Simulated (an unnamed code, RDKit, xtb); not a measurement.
# C5H6N2O2: ranking a sample of isomers

Which of a sample of isomers of C5H6N2O2 is the most stable in the gas at 298.15 K, and what are its properties? The sample is small against all isomers, and the most stable one of this formula need not be in it.

Plan: many cheap relaxations first (GFN2-xTB), then density-functional screening, relaxation at r2SCAN-D4/def2-SVP, vibrations (at GFN2-xTB) and a final energy. The numbers are computed, not measured.

### 1 Possible bonding patterns

Isomers were taken from a list of plausible structures; this is a sample, not all of them. That gives 14 candidates.

| label | SMILES | spin |
| --- | --- | --- |
| c002 | CC(=O)c1nnc(C)o1 | singlet |
| c034 | C#CC(C(N)=O)C(N)=O | singlet |
| c113 | COc1cnc(C=O)[nH]1 | singlet |
| c164 | Cn1ccnc1OC=O | singlet |
| c197 | CC(=O)n1cc(C=O)[nH]1 | singlet |
| c308 | Cc1cnc(OC=O)[nH]1 | singlet |
| c388 | COC(=O)CC(=N)C#N | singlet |
| c441 | Cn1cc(C(=O)O)cn1 | singlet |
| c572 | C=Cc1noc(CO)n1 | singlet |
| c591 | C=Nc1nocc1OC | singlet |
| c787 | Cn1cnc(C(=O)O)c1 | singlet |
| c854 | Cc1ncc(OC=O)[nH]1 | singlet |
| c883 | O=COCc1ncc[nH]1 | singlet |
| c912 | CC(=O)Oc1cnc[nH]1 | singlet |

Candidates are built by distance geometry, with a force field where one applies, in up to four conformers (letters a to d).

### 2 First filter: tight binding

All 27 starts are relaxed the same way. One of them, c787a (taken from a list of plausible isomers, embedded by distance geometry and MMFF94), in full:

The input, start.xyz:

```xyz
15
c787a
C     -2.743694     0.682071    -3.231747
C     -2.421732     0.009431    -0.852086
C     -0.333462    -0.186658    -0.704302
C      0.997419    -0.437999    -0.147240
C     -0.662416     0.168642    -1.996020
N     -1.966764     0.311908    -2.072712
N     -1.533318    -0.234238     0.065954
O      1.990095    -0.436396    -0.773970
O      0.970383    -0.836061     1.162535
H     -2.058072     0.800939    -4.110990
H     -3.483093    -0.077394    -3.408752
H     -3.207664     1.634573    -3.009666
H     -3.572933     0.075733    -0.619915
H      1.870794    -0.972402     1.307284
H      0.002016     0.327846    -2.861117
```

Run with:

```
$ xtb start.xyz --gfn 2 --opt
```

Standard output, shortened:

```text
* xtb version 6.7.1
[...]
          :  # basis functions                  42          :
[...]
          :  # electrons                        48          :
[...]
          :  Hamiltonian                  GFN2-xTB          :
[...]
          :  net charge                          0          :
          :  unpaired electrons                  0          :
[...]
   *** convergence criteria satisfied after 12 iterations ***
[...]
   *** GEOMETRY OPTIMIZATION CONVERGED AFTER 8 ITERATIONS ***
[...]
   *** convergence criteria satisfied after 3 iterations ***
[...]
         ::                     SUMMARY                     ::
         :::::::::::::::::::::::::::::::::::::::::::::::::::::
         :: total energy             -27.762611436825 Eh    ::
         :: gradient norm              0.000555199770 Eh/a0 ::
         :: HOMO-LUMO gap              3.658262348476 eV    ::
         ::.................................................::
         :: SCC energy               -28.087818447150 Eh    ::
         :: -> isotropic ES            0.061565479102 Eh    ::
         :: -> anisotropic ES          0.004924298683 Eh    ::
         :: -> anisotropic XC          0.009893001496 Eh    ::
         :: -> dispersion             -0.010839501695 Eh    ::
         :: repulsion energy           0.325207010325 Eh    ::
         :: add. restraining           0.000000000000 Eh    ::
         :: total charge               0.000000000000 e     ::
         :::::::::::::::::::::::::::::::::::::::::::::::::::::
[...]
        24        2.0000           -0.3884109             -10.5692 (HOMO)
        25                         -0.2539723              -6.9109 (LUMO)
[...]
     #   Z          covCN         q      C6AA      α(0)
     1   6          3.689    -0.056    21.784     6.680
     2   6          3.181     0.078    25.841     8.298
     3   6          3.213     0.027    26.751     8.417
     4   6          2.692     0.355    20.977     7.496
     5   6          3.050    -0.009    28.204     8.710
     6   7          2.852     0.003    21.214     6.841
     7   7          1.908    -0.240    27.130     7.722
     8   8          0.857    -0.436    22.415     6.348
     9   8          1.660    -0.360    20.092     6.051
    10   1          0.925     0.072     2.062     2.246
    11   1          0.924     0.067     2.115     2.274
    12   1          0.924     0.067     2.120     2.277
    13   1          0.926     0.047     2.356     2.400
    14   1          0.804     0.328     0.642     1.259
[...]
molecular dipole:
                 x           y           z       tot (Debye)
 q only:       -1.338       0.350      -0.863
   full:       -1.348       0.449      -1.236       4.787
molecular quadrupole (traceless):
[...]
          | TOTAL ENERGY              -27.762611436825 Eh   |
          | GRADIENT NORM               0.000555199770 Eh/α |
          | HOMO-LUMO GAP               3.658262348476 eV   |
           -------------------------------------------------
[...]
```

### 3 Distinct minima at GFN2-xTB

27 of the 27 relaxations converged. 27 distinct structures remain, the lowest 22 here:

| label | start | SMILES after | spin | energy (kcal/mol) |
| --- | --- | --- | --- | --- |
| c787a | drawn | Cn1cnc(C(=O)O)c1 | singlet | 0.0 |
| c912a | drawn | CC(=O)Oc1cnc[nH]1 | singlet | 1.1 |
| c308a | drawn | Cc1cnc(OC=O)[nH]1 | singlet | 2.7 |
| c854a | drawn | Cc1ncc(OC=O)[nH]1 | singlet | 3.3 |
| c912b | drawn | CC(=O)Oc1cnc[nH]1 | singlet | 4.2 |
| c164a | drawn | Cn1ccnc1OC=O | singlet | 5.7 |
| c441a | drawn | Cn1cc(C(=O)O)cn1 | singlet | 9.0 |
| c883a | drawn | O=COCc1ncc[nH]1 | singlet | 13.6 |
| c113a | drawn | COc1cnc(C=O)[nH]1 | singlet | 20.8 |
| c002a | drawn | CC(=O)c1nnc(C)o1 | singlet | 24.2 |
| c113b | drawn | COc1cnc(C=O)[nH]1 | singlet | 25.7 |
| c002b | drawn | CC(=O)c1nnc(C)o1 | singlet | 26.6 |
| c034b | drawn | C#CC(C(N)=O)C(N)=O | singlet | 50.3 |
| c034a | drawn | C#CC(C(N)=O)C(N)=O | singlet | 50.6 |
| c572a | drawn | C=Cc1noc(CO)n1 | singlet | 53.4 |
| c572b | drawn | C=Cc1noc(CO)n1 | singlet | 53.7 |
| c388b | drawn | COC(=O)CC(=N)C#N | singlet | 57.1 |
| c572c | drawn | C=Cc1noc(CO)n1 | singlet | 57.2 |
| c388a | drawn | COC(=O)CC(=N)C#N | singlet | 57.6 |
| c388c | drawn | COC(=O)CC(=N)C#N | singlet | 57.7 |
| c388d | drawn | COC(=O)CC(=N)C#N | singlet | 58.0 |
| c591a | drawn | C=Nc1nocc1OC | singlet | 61.4 |

### 4 Single points on the low minima

A choice of the minima (the low ones first, few conformers of a pattern, up to a cap) and the lowest that fell apart get a single point at r2SCAN-D4/def2-SVP on the tight-binding geometry, and one at HF/STO-3G for comparison. The lowest singlets are also tried as triplets at the same geometry (label ending in t). The first, c787a:

The input, input.yaml:

```yaml
crystal:
  periodic: [false, false, false]
  atoms:
    - {symbol: C, position_ang: [-2.746793, 0.693155, -3.224695]}
    - {symbol: C, position_ang: [-2.452998, 0.036482, -0.830431]}
    - {symbol: C, position_ang: [-0.348027, -0.200725, -0.707453]}
    - {symbol: C, position_ang: [0.979255, -0.473430, -0.161370]}
    - {symbol: C, position_ang: [-0.631154, 0.166144, -2.006805]}
    - {symbol: "N", position_ang: [-1.974928, 0.313934, -2.074662]}
    - {symbol: "N", position_ang: [-1.510520, -0.273113, 0.005567]}
    - {symbol: O, position_ang: [1.999835, -0.397399, -0.806896]}
    - {symbol: O, position_ang: [0.969837, -0.818710, 1.128776]}
    - {symbol: H, position_ang: [-2.089684, 0.785882, -4.087081]}
    - {symbol: H, position_ang: [-3.506806, -0.061227, -3.435415]}
    - {symbol: H, position_ang: [-3.243027, 1.650455, -3.051877]}
    - {symbol: H, position_ang: [-3.496291, 0.074729, -0.589351]}
    - {symbol: H, position_ang: [1.876960, -0.986064, 1.429140]}
    - {symbol: H, position_ang: [0.021901, 0.319883, -2.840192]}
basis:
  gaussian:
    orbitals: def2-SVP
magnetization:
  spin_polarized: false
hamiltonian:
  xc: {name: r2SCAN}
  dispersion: d4
scf:
  lower_state_search: off
```

Run with:

```
$ dft run input.yaml --threads 4 --pin off --max-ram 7830MiB --events-out events.jsonl --progress --plain --runs-dir runs
```

Standard output, shortened:

```text
Warning: RAYON_NUM_THREADS=4 ignored (pool sized by the plan → 4); use --threads N
Functional definition: r2SCAN
  name "r2SCAN"
[...]
1768 factors; their error is unknown
[...]
mean field -12341.20448332 eV, -453.5308995931 hartree, gradient 3.6e-6 eV, S^2 0.000000; 0 other end points of the search recorded, 0 dependent functions left out
reference -12341.20449320 eV, -453.5308999562 hartree; 33, 33 occupied and 123, 123 virtual orbitals, 1768 factors
Total energy: -12341.30676014 eV, -453.5346581971 hartree
Checks for a lower state left out: stability, starts, cluster_reference, orbital_swaps, neighbouring_geometries, increment
```

Run time: 2.5 s. Hardware: 4 threads of Arm Neoverse V1, shared host; peak memory 0.21 GiB.

Relative energies in kcal/mol, each column from its lowest structure that stays in one piece:

| label | SMILES | spin | GFN2-xTB | HF/STO-3G | r2SCAN-D4/def2-SVP |
| --- | --- | --- | --- | --- | --- |
| c787a | Cn1cnc(C(=O)O)c1 | singlet | 0.0 | 4.9 | 0.0 |
| c441a | Cn1cc(C(=O)O)cn1 | singlet | 9.0 | 10.2 | 7.5 |
| c912a | CC(=O)Oc1cnc[nH]1 | singlet | 1.1 | 2.9 | 7.6 |
| c308a | Cc1cnc(OC=O)[nH]1 | singlet | 2.7 | 4.8 | 7.9 |
| c912b | CC(=O)Oc1cnc[nH]1 | singlet | 4.2 | 2.8 | 9.9 |
| c854a | Cc1ncc(OC=O)[nH]1 | singlet | 3.3 | 5.7 | 10.2 |
| c883a | O=COCc1ncc[nH]1 | singlet | 13.6 | 10.9 | 12.4 |
| c164a | Cn1ccnc1OC=O | singlet | 5.7 | 10.3 | 18.1 |
| c113a | COc1cnc(C=O)[nH]1 | singlet | 20.8 | 15.7 | 23.5 |
| c002a | CC(=O)c1nnc(C)o1 | singlet | 24.2 | 0.0 | 29.9 |
| c113b | COc1cnc(C=O)[nH]1 | singlet | 25.7 | 18.8 | 30.2 |
| c002b | CC(=O)c1nnc(C)o1 | singlet | 26.6 | 1.4 | 33.0 |
| c787at | Cn1cnc(C(=O)O)c1 | triplet | – | – | 92.6 |
| c912at | CC(=O)Oc1cnc[nH]1 | triplet | – | – | 103.0 |
| c441at | Cn1cc(C(=O)O)cn1 | triplet | – | – | 110.1 |

### 5 Refinement at r2SCAN-D4/def2-SVP

6 candidates are relaxed at r2SCAN-D4/def2-SVP (chosen among the lowest in one piece, one conformer a pattern). The first, c787a:

Changes to input.yaml since step 4:

```diff
@@ -1 +1,4 @@
+basis:
+  gaussian:
+    orbitals: def2-SVP
 crystal:
@@ -8,3 +11,3 @@
     - {symbol: C, position_ang: [-0.631154, 0.166144, -2.006805]}
-    - {symbol: "N", position_ang: [-1.974928, 0.313934, -2.074662]}
+    - {symbol: N, position_ang: [-1.974928, 0.313934, -2.074662]}
     - {symbol: "N", position_ang: [-1.510520, -0.273113, 0.005567]}
@@ -18,9 +21,5 @@
     - {symbol: H, position_ang: [0.021901, 0.319883, -2.840192]}
-basis:
-  gaussian:
-    orbitals: def2-SVP
-magnetization:
-  spin_polarized: false
+total_charge: 0
 hamiltonian:
-  xc: {name: r2SCAN}
+  xc: r2scan
   dispersion: d4
@@ -28 +27,3 @@
   lower_state_search: off
+relax:
+  f_tol: 0.006
```

Run with:

```
$ dft run input.yaml --threads 4 --pin off --max-ram 7830MiB --events-out events.jsonl --progress --plain --runs-dir runs
```

Standard output, shortened:

```text
Warning: RAYON_NUM_THREADS=4 ignored (pool sized by the plan → 4); use --threads N
[...]
Functional definition: r2SCAN
  name "r2SCAN"
[...]
1768 factors; their error is unknown
[...]
mean field -12341.20448161 eV, -453.5308995303 hartree, gradient 4.9e-6 eV, S^2 0.000000; 0 other end points of the search recorded, 0 dependent functions left out
[...]
reference -12341.20449149 eV, -453.5308998935 hartree; 33, 33 occupied and 123, 123 virtual orbitals, 1768 factors
relax step   1: F+E_penalty+E_count = -12341.30674855 eV  Δ(F+E_penalty+E_count) = +0.000e0 eV  max|allowed force component| = 8.381e-1 eV/Å  Δτ_max = 0.0000 Å  (22 SCF iters, accepted)
[...]
relax step   9: F+E_penalty+E_count = -12341.37770224 eV  Δ(F+E_penalty+E_count) = -9.967e-4 eV  max|allowed force component| = 1.222e-1 eV/Å  Δτ_max = 0.0589 Å  (21 SCF iters, accepted)
[...]
Atom 6 at    -1.537662    -0.483813    -0.027652 Å, force    -0.001030    -0.001430    -0.001194 eV/Å
Atom 7 at     2.007615    -0.155225    -0.732713 Å, force    -0.000339     0.000155     0.000307 eV/Å
Atom 8 at     0.977155    -0.885351     1.129902 Å, force     0.000169     0.000041     0.000721 eV/Å
Atom 9 at    -2.492743     0.107417    -4.108942 Å, force    -0.001115     0.001330     0.002230 eV/Å
Atom 10 at    -3.807233     0.611335    -3.009426 Å, force     0.003174     0.000230    -0.000929 eV/Å
Atom 11 at    -2.532132     1.777856    -3.461411 Å, force    -0.000254    -0.002681     0.000777 eV/Å
Atom 12 at    -3.556840    -0.255081    -0.714839 Å, force     0.000107     0.000424    -0.000645 eV/Å
Atom 13 at     1.913843    -0.965261     1.379196 Å, force     0.000040    -0.000017     0.000065 eV/Å
Atom 14 at     0.058368     0.585580    -2.754063 Å, force    -0.000267     0.000064     0.000117 eV/Å
Dipole moment:    -0.639696     0.243925    -0.665342 e Å
Checks for a lower state left out: stability, starts, cluster_reference, orbital_swaps, neighbouring_geometries, increment
```

Run time: 83 s. Hardware: 4 threads of Arm Neoverse V1, shared host; peak memory 0.22 GiB.

Energy change by step (eV): 0.0000, -0.0576, -0.0680, -0.0688, -0.0690, -0.0695, -0.0653, -0.0700, -0.0710, -0.0718, -0.0728, -0.0733, -0.0753, -0.0785, -0.0658, -0.0788, -0.0812, -0.0819, -0.0833, -0.0817, -0.0840, -0.0812, -0.0848, -0.0851, -0.0851, -0.0853, -0.0855, -0.0856, -0.0856, -0.0856.

After the run. Bond lengths: C3–C4 1.470 Å, C3–C5 1.387 Å, C1–N6 1.448 Å, C2–N6 1.377 Å, C5–N6 1.367 Å, C2–N7 1.310 Å, C3–N7 1.373 Å, C4–O8 1.215 Å, C4–O9 1.345 Å, C1–H10 1.101 Å, C1–H11 1.098 Å, C1–H12 1.101 Å, C2–H13 1.092 Å, O9–H14 0.973 Å, C5–H15 1.088 Å. Some angles: C3–C4–O8 123.8°, C3–C4–O9 113.2°, O8–C4–O9 123.0°, C4–C3–C5 124.0°, C4–C3–N7 125.4°, C5–C3–N7 110.6°, C3–C5–N6 105.4°, C1–N6–C2 126.7°, C1–N6–C5 126.7°, C2–N6–C5 106.6°.

### 6 Ranking at r2SCAN-D4/def2-SVP

| label | spin | r2SCAN-D4/def2-SVP (kcal/mol) | r2SCAN-D4/def2-SVP, relaxed (kcal/mol) | time |
| --- | --- | --- | --- | --- |
| c787a | singlet | 0.0 | 0.0 | 83 s |
| c441a | singlet | 7.5 | 8.1 | 25 s |
| c912a | singlet | 7.6 | 8.4 | 17 s |
| c308a | singlet | 7.9 | 8.4 | 23 s |
| c854a | singlet | 10.2 | 10.8 | 20 s |
| c883a | singlet | 12.4 | 13.0 | 51 s |

c787a: Bond lengths: C3–C4 1.470 Å, C3–C5 1.387 Å, C1–N6 1.448 Å, C2–N6 1.377 Å, C5–N6 1.367 Å, C2–N7 1.310 Å, C3–N7 1.373 Å, C4–O8 1.215 Å, C4–O9 1.345 Å, C1–H10 1.101 Å, C1–H11 1.098 Å, C1–H12 1.101 Å, C2–H13 1.092 Å, O9–H14 0.973 Å, C5–H15 1.088 Å. Some angles: C3–C4–O8 123.8°, C3–C4–O9 113.2°, O8–C4–O9 123.0°, C4–C3–C5 124.0°, C4–C3–N7 125.4°, C5–C3–N7 110.6°, C3–C5–N6 105.4°, C1–N6–C2 126.7°, C1–N6–C5 126.7°, C2–N6–C5 106.6°.

c441a: Bond lengths: C2–C3 1.394 Å, C3–C4 1.462 Å, C3–C5 1.419 Å, C1–N6 1.446 Å, C2–N6 1.352 Å, C5–N7 1.327 Å, N6–N7 1.349 Å, C4–O8 1.211 Å, C4–O9 1.357 Å, C1–H10 1.100 Å, C1–H11 1.100 Å, C1–H12 1.097 Å, C2–H13 1.089 Å, O9–H14 0.973 Å, C5–H15 1.090 Å. Some angles: C2–C3–C4 128.9°, C2–C3–C5 104.3°, C4–C3–C5 126.8°, C3–C2–N6 106.3°, C3–C4–O8 125.3°, C3–C4–O9 112.1°, O8–C4–O9 122.5°, C3–C5–N7 111.5°, C1–N6–C2 128.0°, C1–N6–N7 119.1°.

c912a: Bond lengths: C1–C2 1.497 Å, C3–C4 1.379 Å, C4–N6 1.370 Å, C5–N6 1.315 Å, C3–N7 1.373 Å, C5–N7 1.369 Å, C2–O8 1.209 Å, C2–O9 1.362 Å, C3–O9 1.365 Å, C1–H10 1.100 Å, C1–H11 1.096 Å, C1–H12 1.101 Å, C4–H13 1.089 Å, C5–H14 1.091 Å, N7–H15 1.017 Å. Some angles: C1–C2–O8 126.3°, C1–C2–O9 110.1°, O8–C2–O9 123.6°, C3–C4–N6 109.2°, C4–C3–N7 106.7°, C4–C3–O9 127.7°, N7–C3–O9 125.6°, C4–N6–C5 106.1°, N6–C5–N7 112.0°, C3–N7–C5 106.0°.

c308a: Bond lengths: C1–C2 1.486 Å, C2–C3 1.382 Å, C3–N6 1.375 Å, C4–N6 1.302 Å, C2–N7 1.385 Å, C4–N7 1.364 Å, C4–O8 1.369 Å, C5–O8 1.346 Å, C5–O9 1.205 Å, C1–H10 1.103 Å, C1–H11 1.099 Å, C1–H12 1.104 Å, C3–H13 1.090 Å, C5–H14 1.108 Å, N7–H15 1.017 Å. Some angles: C1–C2–C3 132.7°, C1–C2–N7 122.8°, C3–C2–N7 104.5°, C2–C3–N6 111.4°, C3–N6–C4 104.2°, N6–C4–N7 113.6°, N6–C4–O8 121.9°, N7–C4–O8 124.5°, C2–N7–C4 106.3°, C4–O8–C5 122.3°.

### 7 Are they minima? Harmonic frequencies

The lowest few in one piece go on as finalists (c883a drops out). In this search the thermal terms come from GFN2-xTB at its own nearest minimum. The first, c787a:

The input, start.xyz:

```xyz
15
c787a
C     -2.737178     0.721753    -3.229148
C     -2.480669    -0.173117    -0.881604
C     -0.361626    -0.213671    -0.682595
C      0.985298    -0.404335    -0.126057
C     -0.613378     0.270034    -1.958224
N     -1.975257     0.291875    -2.075167
N     -1.537662    -0.483813    -0.027652
O      2.007615    -0.155225    -0.732713
O      0.977155    -0.885351     1.129902
H     -2.492743     0.107417    -4.108942
H     -3.807233     0.611335    -3.009426
H     -2.532132     1.777856    -3.461411
H     -3.556840    -0.255081    -0.714839
H      1.913843    -0.965261     1.379196
H      0.058368     0.585580    -2.754063
```

Run with:

```
$ xtb start.xyz --gfn 2 --ohess tight
```

Standard output, shortened:

```text
* xtb version 6.7.1
[...]
          :  # basis functions                  42          :
[...]
          :  # electrons                        48          :
[...]
          :  Hamiltonian                  GFN2-xTB          :
[...]
          :  net charge                          0          :
          :  unpaired electrons                  0          :
[...]
   *** convergence criteria satisfied after 12 iterations ***
[...]
   *** GEOMETRY OPTIMIZATION CONVERGED AFTER 7 ITERATIONS ***
[...]
   *** convergence criteria satisfied after 3 iterations ***
[...]
         ::                     SUMMARY                     ::
         :::::::::::::::::::::::::::::::::::::::::::::::::::::
         :: total energy             -27.762802820768 Eh    ::
         :: gradient norm              0.000160264206 Eh/a0 ::
         :: HOMO-LUMO gap              3.649776313760 eV    ::
         ::.................................................::
         :: SCC energy               -28.087893149247 Eh    ::
         :: -> isotropic ES            0.061509449294 Eh    ::
         :: -> anisotropic ES          0.004951901542 Eh    ::
         :: -> anisotropic XC          0.009874107542 Eh    ::
         :: -> dispersion             -0.010840172185 Eh    ::
         :: repulsion energy           0.325090328479 Eh    ::
         :: add. restraining           0.000000000000 Eh    ::
         :: total charge              -0.000000000000 e     ::
         :::::::::::::::::::::::::::::::::::::::::::::::::::::
[...]
        24        2.0000           -0.3886090             -10.5746 (HOMO)
        25                         -0.2544821              -6.9248 (LUMO)
[...]
molecular dipole:
                 x           y           z       tot (Debye)
 q only:       -1.337       0.309      -0.867
   full:       -1.343       0.448      -1.228       4.764
molecular quadrupole (traceless):
[...]
          | TOTAL ENERGY              -27.762802820770 Eh   |
          | TOTAL ENTHALPY            -27.643433575904 Eh   |
          | TOTAL FREE ENERGY         -27.686717880909 Eh   |
          | GRADIENT NORM               0.000160212570 Eh/α |
[...]
```

### 8 Thermal terms of the finalists

As xtb prints them, at 298.15 K, with its own treatment of low modes:

| label | SMILES | spin | lowest mode (cm⁻¹) | zero-point (kcal/mol) | G − E (kcal/mol) |
| --- | --- | --- | --- | --- | --- |
| c787a | Cn1cnc(C(=O)O)c1 | singlet | 41 | 69.0 | 47.7 |
| c441a | Cn1cc(C(=O)O)cn1 | singlet | 61i | 68.9 | 48.4 |
| c912a | CC(=O)Oc1cnc[nH]1 | singlet | 21i | 68.7 | 48.3 |
| c308a | Cc1cnc(OC=O)[nH]1 | singlet | 67 | 68.9 | 47.9 |
| c854a | Cc1ncc(OC=O)[nH]1 | singlet | 67 | 68.7 | 47.7 |

c441a, c912a keep an imaginary mode, so the thermal terms were not taken at a true minimum.

### 9 Last filter: a higher level

Single points at CCSD(T)/def2-SVP + MP2/def2-TZVPP - MP2/def2-SVP on the refined geometries decide the order.

c787a, CCSD(T)/def2-SVP:

The input, input.yaml:

```yaml
crystal:
  periodic: [false, false, false]
  atoms:
    - symbol: C
      position_ang: [-2.737178, 0.721753, -3.229148]
    - symbol: C
      position_ang: [-2.480669, -0.173117, -0.881604]
    - symbol: C
      position_ang: [-0.361626, -0.213671, -0.682595]
    - symbol: C
      position_ang: [0.985298, -0.404335, -0.126057]
    - symbol: C
      position_ang: [-0.613378, 0.270034, -1.958224]
    - symbol: N
      position_ang: [-1.975257, 0.291875, -2.075167]
    - symbol: N
      position_ang: [-1.537662, -0.483813, -0.027652]
    - symbol: O
      position_ang: [2.007615, -0.155225, -0.732713]
    - symbol: O
      position_ang: [0.977155, -0.885351, 1.129902]
    - symbol: H
      position_ang: [-2.492743, 0.107417, -4.108942]
    - symbol: H
      position_ang: [-3.807233, 0.611335, -3.009426]
    - symbol: H
      position_ang: [-2.532132, 1.777856, -3.461411]
    - symbol: H
      position_ang: [-3.556840, -0.255081, -0.714839]
    - symbol: H
      position_ang: [1.913843, -0.965261, 1.379196]
    - symbol: H
      position_ang: [0.058368, 0.585580, -2.754063]
basis:
  gaussian:
    orbitals: def2-SVP
correlation:
  method: ccsd_t
  frozen_orbitals: {C: 1, "N": 1, O: 1, H: 0}
```

Run with:

```
$ dft run input.yaml --threads 4 --pin off --max-ram 7830MiB --events-out events.jsonl --progress --plain --runs-dir runs
```

Standard output, shortened:

```text
Warning: RAYON_NUM_THREADS=4 ignored (pool sized by the plan → 4); use --threads N
Functional definition: HF
  name "HF"
[...]
1585 factors; integrals over basis functions are off by at most 1.5e-3 eV
[...]
mean field -12275.81431146 eV, -451.1278551003 hartree, gradient 9.6e-7 eV, S^2 0.000000; 0 other end points of the search recorded, 0 dependent functions left out
9 core orbitals not correlated: weight in the atoms' cores, before any rotation towards them, 1.000 or more for the frozen orbitals, at most 0.000 for the correlated occupied ones
reference -12275.81431146 eV, -451.1278551003 hartree; 24, 24 occupied and 123, 123 virtual orbitals, 1585 factors
second order -36.57132405 eV of doubles, -0.00000000 eV of singles
cycle   1  -36.30837520 eV  change    2.6e-1 eV  update   1.5e-1
[...]
cycle  10  -37.56989121 eV  change   -4.7e-5 eV  update   2.7e-5
perturbative correction -1.43775932 eV, -0.0528366805 hartree
Total energy: -12314.82196199 eV, -452.5613598170 hartree
```

Run time: 70 s. Hardware: 4 threads of Arm Neoverse V1, shared host; peak memory 1.7 GiB.

[end of part 1 of 2]
